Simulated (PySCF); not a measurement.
# CH₈O₃Si₃: runs on many settings, part 2 of 2

PySCF 2.14.0. Atoms count from 0. The steps go on from the part before.

## Step 4: Shielding tensors: PBE0/def2-SVP in dimethylsulfoxide

What the job is given:

```
{"job": {"kind": "nmr", "xc": "PBE0", "basis": "def2-SVP", "solvent": "dimethylsulfoxide", "pop": true}, "charge": 0, "multiplicity": 1}
O     -4.305119    -0.053995     0.359073
C     -3.254871     0.517708     0.213293
Si    -1.622715    -0.352945    -0.291056
O     -0.573143     0.865484    -0.437470
Si     0.940736     1.399275    -0.706236
O      1.992600     0.191507    -0.539424
Si     2.584257    -1.246717    -0.073153
H     -3.213653     1.618134     0.383584
H     -1.212597    -1.265197     0.774357
H     -1.782672    -1.034289    -1.573478
H      1.010596     1.824396    -2.094386
H      1.186461     2.384097     0.334791
H      3.471880    -0.968966     1.054797
H      3.298468    -1.750559    -1.243576
H      1.475359    -2.119945     0.311317
```

Method: GIAO PBE0/def2-SVP NMR shielding, non-relativistic, IEF-PCM dimethylsulfoxide.

The log of the run:

```text
coarse grid: 14176 points
cycle   1  E = -1135.6353359216  dE =  8.374e-01  |g| = 1.159e+00  |ddm| = 3.867e+00
cycle   2  E = -1135.1091563895  dE =  5.262e-01  |g| = 2.000e+00  |ddm| = 2.431e+00
cycle   3  E = -1135.8839192765  dE = -7.748e-01  |g| = 1.615e-01  |ddm| = 1.659e+00
cycle   4  E = -1135.8872880189  dE = -3.369e-03  |g| = 1.093e-01  |ddm| = 1.748e-01
cycle   5  E = -1135.8895062036  dE = -2.218e-03  |g| = 1.322e-02  |ddm| = 8.293e-02
cycle   6  E = -1135.8895507331  dE = -4.453e-05  |g| = 3.057e-03  |ddm| = 1.717e-02
cycle   7  E = -1135.8895526395  dE = -1.906e-06  |g| = 7.622e-04  |ddm| = 3.491e-03
final grid: 123592 points
cycle   8  E = -1136.0495128858  dE =  1.633e-06  |g| = 1.165e-02  |ddm| = 1.836e-02
cycle   9  E = -1136.0494591303  dE =  5.376e-05  |g| = 2.044e-02  |ddm| = 2.142e-02
cycle  10  E = -1136.0495381762  dE = -7.905e-05  |g| = 1.574e-03  |ddm| = 1.373e-02
cycle  11  E = -1136.0495386434  dE = -4.672e-07  |g| = 1.241e-04  |ddm| = 1.190e-03
cycle  12  E = -1136.0495386466  dE = -3.196e-09  |g| = 4.699e-05  |ddm| = 1.775e-04
cycle  13  E = -1136.0495386471  dE = -5.591e-10  |g| = 9.852e-06  |ddm| = 5.881e-05
converged SCF energy = -1136.0495386471

GIAO shielding tensors (ppm)
atom      isotropic    diamagn.    paramagn.     s11        s22        s33       span
  0 O     -515.227     391.070    -906.297  -1524.457   -455.406    434.181   1958.638
  1 C      -51.949     257.451    -309.400   -185.676    -69.280     99.110    284.785
  2 Si     461.825     883.851    -422.026    412.481    443.558    529.436    116.955
  3 O      293.248     395.484    -102.236    258.387    268.372    352.984     94.596
  4 Si     459.921     882.986    -423.066    455.635    460.340    463.787      8.152
  5 O      298.666     395.660     -96.994    245.574    280.449    369.974    124.400
  6 Si     452.963     881.016    -428.053    424.541    426.133    508.214     83.672
  7 H       19.745      28.187      -8.441     13.538     21.006     24.692     11.155
  8 H       26.830      33.071      -6.241     22.878     26.490     31.121      8.244
  9 H       26.933      31.430      -4.497     23.342     25.673     31.786      8.444
 10 H       26.767      30.146      -3.379     23.231     24.580     32.490      9.259
 11 H       26.707      30.998      -4.291     23.097     24.525     32.498      9.401
 12 H       26.547      29.646      -3.099     23.155     24.930     31.555      8.400
 13 H       26.596      29.257      -2.661     23.255     24.915     31.616      8.361
 14 H       26.432      32.385      -5.952     22.438     26.325     30.533      8.095
```

Run time: 15 s. Hardware: 1 thread of Arm Neoverse V2, shared host; peak memory 0.82 GiB.

No reference compound was run at this level, so shieldings alone are listed. Atoms listed in one row are averaged.

| atoms | environment | σ (ppm) |
| --- | --- | --- |
| C1 | carbonyl carbon | -51.9 |
| H7 | hydrogen on a carbonyl carbon | 19.75 |
| H12, H13, H14 | hydrogen on a silicon bonded to O | 26.52 |
| H10, H11 | hydrogen on a silicon bonded to 2 O | 26.74 |
| H8, H9 | hydrogen on a silicon bonded to C, O | 26.88 |
| O0 | carbonyl oxygen | -515.2 |
| O3 | oxygen bonded to 2 Si | 293.2 |
| O5 | oxygen bonded to 2 Si | 298.7 |
| Si6 | silicon bonded to O, 3 H | 453.0 |
| Si4 | silicon bonded to 2 O, 2 H | 459.9 |
| Si2 | silicon bonded to C, O, 2 H | 461.8 |

The run also stored atomic charges by several schemes (e):

| atoms | Mulliken | IAO | Hirshfeld | ESP fit |
| --- | --- | --- | --- | --- |
| O0 | -0.27 | -0.38 | -0.24 | -0.45 |
| C1 | -0.02 | 0.00 | 0.05 | 0.37 |
| Si2 | 0.64 | 0.97 | 0.41 | 0.36 |
| O3 | -0.56 | -0.88 | -0.29 | -0.37 |
| Si4 | 0.84 | 1.22 | 0.46 | 0.60 |
| O5 | -0.55 | -0.88 | -0.29 | -0.39 |
| Si6 | 0.60 | 0.89 | 0.40 | 0.59 |

Mayer bond orders: O0–C1 2.00, C1–Si2 0.86, Si2–O3 1.05, O3–Si4 1.02, Si4–O5 1.08, O5–Si6 1.02.

## Step 5: TDDFT and polarisability: LDA/pcSseg-1

Settings changed since step 4:

```diff
@@ -1,2 +1,2 @@
-{"job": {"kind": "nmr", "xc": "PBE0", "basis": "def2-SVP", "solvent": "dimethylsulfoxide", "pop": true}, "charge": 0, "multiplicity": 1}
+{"job": {"kind": "uv", "xc": "LDA", "basis": "pcSseg-1", "nstates": 6, "ntriplets": 2, "tda": false}, "charge": 0, "multiplicity": 1}
 O     -4.305119    -0.053995     0.359073
```

Level: TDDFT LDA/pcSseg-1, vertical, gas phase, core orbitals frozen in the response.

The log of the run:

```text
coarse grid: 14176 points
cycle   1  E = -1131.2815148020  dE =  9.386e-01  |g| = 1.402e+00  |ddm| = 3.695e+00
cycle   2  E = -1129.2397865576  dE =  2.042e+00  |g| = 3.408e+00  |ddm| = 4.651e+00
cycle   3  E = -1131.5833349374  dE = -2.344e+00  |g| = 4.308e-01  |ddm| = 4.031e+00
cycle   4  E = -1131.5962703899  dE = -1.294e-02  |g| = 3.753e-01  |ddm| = 4.388e-01
cycle   5  E = -1131.6216338814  dE = -2.536e-02  |g| = 6.857e-02  |ddm| = 2.834e-01
cycle   6  E = -1131.6226279766  dE = -9.941e-04  |g| = 1.937e-02  |ddm| = 9.039e-02
cycle   7  E = -1131.6227086288  dE = -8.065e-05  |g| = 7.093e-03  |ddm| = 2.263e-02
cycle   8  E = -1131.6227164013  dE = -7.773e-06  |g| = 2.660e-03  |ddm| = 6.289e-03
final grid: 123592 points
cycle   9  E = -1131.6734576326  dE = -1.211e-05  |g| = 6.144e-03  |ddm| = 1.492e-02
cycle  10  E = -1131.6734243959  dE =  3.324e-05  |g| = 1.487e-02  |ddm| = 1.402e-02
cycle  11  E = -1131.6734642131  dE = -3.982e-05  |g| = 1.776e-03  |ddm| = 9.647e-03
cycle  12  E = -1131.6734647906  dE = -5.775e-07  |g| = 5.189e-04  |ddm| = 1.580e-03
cycle  13  E = -1131.6734648416  dE = -5.099e-08  |g| = 1.009e-04  |ddm| = 4.055e-04
cycle  14  E = -1131.6734648438  dE = -2.200e-09  |g| = 2.856e-05  |ddm| = 1.113e-04
cycle  15  E = -1131.6734648439  dE = -1.749e-10  |g| = 1.093e-05  |ddm| = 3.928e-05
converged SCF energy = -1131.6734648439

Static polarisability (au): isotropic 88.407, principal 76.437 86.525 102.258

Singlet excitations
state   eV       nm        f      main configurations
  1   2.9902    414.6   0.00082   H->L 1.00
  2   4.3741    283.5   0.00287   H-1->L 0.90, H->L+1 0.09
  3   4.3915    282.3   0.01028   H->L+1 0.90, H-1->L 0.09
  4   4.9296    251.5   0.00043   H->L+2 0.99
  5   4.9556    250.2   0.00373   H-2->L 0.91, H-3->L 0.08
  6   5.0998    243.1   0.00432   H-3->L 0.91

Triplet excitations (Tamm-Dancoff, eV): 2.3730 4.3055
```

Wall time 17 s (1 thread of Arm Neoverse V2, shared host); peak memory 0.74 GiB.

This run: HOMO -5.57 eV, LUMO -2.92 eV; lowest singlet 2.99 eV.

## Step 6: Shielding tensors: PW91/pcSseg-1 in tetrahydrofuran

Settings changed since step 5:

```diff
@@ -1,2 +1,2 @@
-{"job": {"kind": "uv", "xc": "LDA", "basis": "pcSseg-1", "nstates": 6, "ntriplets": 2, "tda": false}, "charge": 0, "multiplicity": 1}
+{"job": {"kind": "nmr", "xc": "PW91", "basis": "pcSseg-1", "solvent": "tetrahydrofuran", "pop": true}, "charge": 0, "multiplicity": 1}
 O     -4.305119    -0.053995     0.359073
```

With the program's defaults for keys left out, this is: GIAO PW91/pcSseg-1 NMR shielding, non-relativistic, IEF-PCM tetrahydrofuran.

The log of the run:

```text
coarse grid: 14176 points
cycle   1  E = -1136.5635346257  dE =  9.337e-01  |g| = 1.431e+00  |ddm| = 3.700e+00
cycle   2  E = -1134.7243489380  dE =  1.839e+00  |g| = 3.286e+00  |ddm| = 4.277e+00
cycle   3  E = -1136.8898569000  dE = -2.166e+00  |g| = 3.423e-01  |ddm| = 3.649e+00
cycle   4  E = -1136.8967537003  dE = -6.897e-03  |g| = 3.208e-01  |ddm| = 3.515e-01
cycle   5  E = -1136.9154116508  dE = -1.866e-02  |g| = 7.009e-02  |ddm| = 2.257e-01
cycle   6  E = -1136.9164290494  dE = -1.017e-03  |g| = 1.439e-02  |ddm| = 7.855e-02
cycle   7  E = -1136.9164769919  dE = -4.794e-05  |g| = 4.303e-03  |ddm| = 1.678e-02
cycle   8  E = -1136.9164798402  dE = -2.848e-06  |g| = 2.007e-03  |ddm| = 4.186e-03
final grid: 123592 points
cycle   9  E = -1137.0078161488  dE =  8.025e-06  |g| = 1.540e-02  |ddm| = 2.099e-02
cycle  10  E = -1137.0075949692  dE =  2.212e-04  |g| = 3.785e-02  |ddm| = 3.072e-02
cycle  11  E = -1137.0078537063  dE = -2.587e-04  |g| = 4.518e-03  |ddm| = 2.253e-02
cycle  12  E = -1137.0078574414  dE = -3.735e-06  |g| = 5.342e-04  |ddm| = 2.989e-03
cycle  13  E = -1137.0078574926  dE = -5.127e-08  |g| = 1.819e-04  |ddm| = 5.595e-04
cycle  14  E = -1137.0078574993  dE = -6.665e-09  |g| = 5.892e-05  |ddm| = 1.590e-04
cycle  15  E = -1137.0078574999  dE = -5.921e-10  |g| = 1.470e-05  |ddm| = 5.488e-05
converged SCF energy = -1137.0078574999

GIAO shielding tensors (ppm)
atom      isotropic    diamagn.    paramagn.     s11        s22        s33       span
  0 O     -575.012     396.469    -971.480  -1619.790   -504.660    399.415   2019.205
  1 C      -77.201     255.290    -332.491   -205.686    -93.420     67.503    273.189
  2 Si     393.033     883.012    -489.979    330.841    374.972    473.286    142.445
  3 O      273.061     401.273    -128.212    230.941    240.860    347.383    116.442
  4 Si     378.007     881.870    -503.863    374.147    379.601    380.274      6.127
  5 O      281.135     400.129    -118.994    214.303    260.835    368.266    153.963
  6 Si     374.530     881.065    -506.534    336.470    339.714    447.407    110.937
  7 H       18.984      28.140      -9.156     13.009     20.174     23.769     10.759
  8 H       26.488      32.076      -5.588     22.621     26.033     30.811      8.189
  9 H       26.597      30.563      -3.965     23.091     25.257     31.444      8.353
 10 H       26.331      29.304      -2.973     22.811     24.211     31.970      9.159
 11 H       26.277      30.151      -3.874     22.727     24.149     31.955      9.229
 12 H       26.158      29.100      -2.942     22.820     24.510     31.145      8.325
 13 H       26.215      28.731      -2.516     22.878     24.576     31.190      8.311
 14 H       26.067      31.668      -5.601     22.183     25.877     30.142      7.959
```

It took 17 s on 1 thread of Arm Neoverse V2, shared host; peak memory 0.78 GiB.

This run: σ C1 -77.2, O0 -575.0, O3 273.1, O5 281.1, H7 18.98, H12 26.15 ppm (means over like atoms).

## Step 7: Comparing the runs: electronic excitations

Excitations and ground-state properties, with basis size and wall time:

```csv
run,lowest singlet (eV),brightest (eV),f,gap (eV),α (Å³),μ (D),functions,time
revPBE/6-31G,3.20,7.97,0.086,2.90,11.54,2.48,91,19 s
LDA/pcSseg-1,2.99,4.39,0.010,2.65,13.10,2.55,180,17 s
```

## Step 8: Run by run: NMR shifts

Isotropic shieldings (ppm) of some atoms, chosen among heavy atoms and hydrogens apart, means over like atoms, with basis size and wall time:

| run | C1 | H7 | H10 | O0 | Si6 | Si4 | Si2 | functions | time |
| --- | --- | --- | --- | --- | --- | --- | --- | --- | --- |
| PBE0/def2-SVP in dimethylsulfoxide | -51.9 | 19.75 | 26.74 | -515.2 | 453.0 | 459.9 | 461.8 | 150 | 15 s |
| PW91/pcSseg-1 in tetrahydrofuran | -77.2 | 18.98 | 26.30 | -575.0 | 374.5 | 378.0 | 393.0 | 180 | 17 s |

## Step 9: Summary of results

This closing draws on all 2 parts.

| quantity | value |
| --- | --- |
| lowest singlet (revPBE/6-31G) | 3.20 eV (387 nm), f = 0.001 |
| brightest single state of those computed | state 25, 7.97 eV, f = 0.086 |
| lowest triplet | 2.48 eV |
| largest coupling of the table (B97-2/aug-cc-pVDZ) | ¹J(Si,H) Si4–H10, -215.9 Hz |
| shieldings of C, H, O (PBE0/def2-SVP, dimethylsulfoxide, a mean where the table joins atoms) | C1 -51.9, H7 19.7, H12 26.5, H10 26.7, H8 26.9, O0 -515.2, O3 293.2, O5 298.7 ppm and more |
| range of the lowest singlet | 2.99 to 3.20 eV |
| range of the shielding of Si4 | 378.0 to 459.9 ppm |

Single values in the summary come from the first run of each kind that ended normally (revPBE/6-31G; B97-2/aug-cc-pVDZ; PBE0/def2-SVP), which need not be the best level. The lowest singlet, at 3.20 eV, is HOMO→LUMO 1.00 and is dark; of the 25 states computed, the strongest absorption comes from state 25 at 7.97 eV (the last computed, so partners may be missing). The lowest triplet lies 0.72 eV below the lowest singlet (triplets in Tamm-Dancoff, singlets in full TDDFT). States above −ε(HOMO) lie where TDDFT describes them poorly and they hang on the basis; the brightest is among them. The basis of revPBE/6-31G has no diffuse functions, so Rydberg states are missing and the high states are unreliable. Of the pairs tabulated at B97-2/aug-cc-pVDZ, Si4–H10 (mean over like pairs) couples most strongly (-215.9 Hz; Fermi contact -216.5 Hz). Couplings across rotatable bonds belong to this one conformer; where others are populated, the observed values are averages. At PBE0/def2-SVP: The largest span, 1959 ppm, is at O0, where the paramagnetic term is -906 ppm. The lowest singlet runs from 2.99 eV (LDA/pcSseg-1) to 3.20 eV (revPBE/6-31G), while the orbital gap spans 2.65 to 2.90 eV. The lowest state need not be the same one in every run. The runs solved for a few states only, so the brightest column depends on that window. Across the 2 runs the shielding of Si4 moves most, between 378.0 (PW91/pcSseg-1 in tetrahydrofuran) and 459.9 ppm (PBE0/def2-SVP in dimethylsulfoxide). Couplings from bases without tight functions are rough.
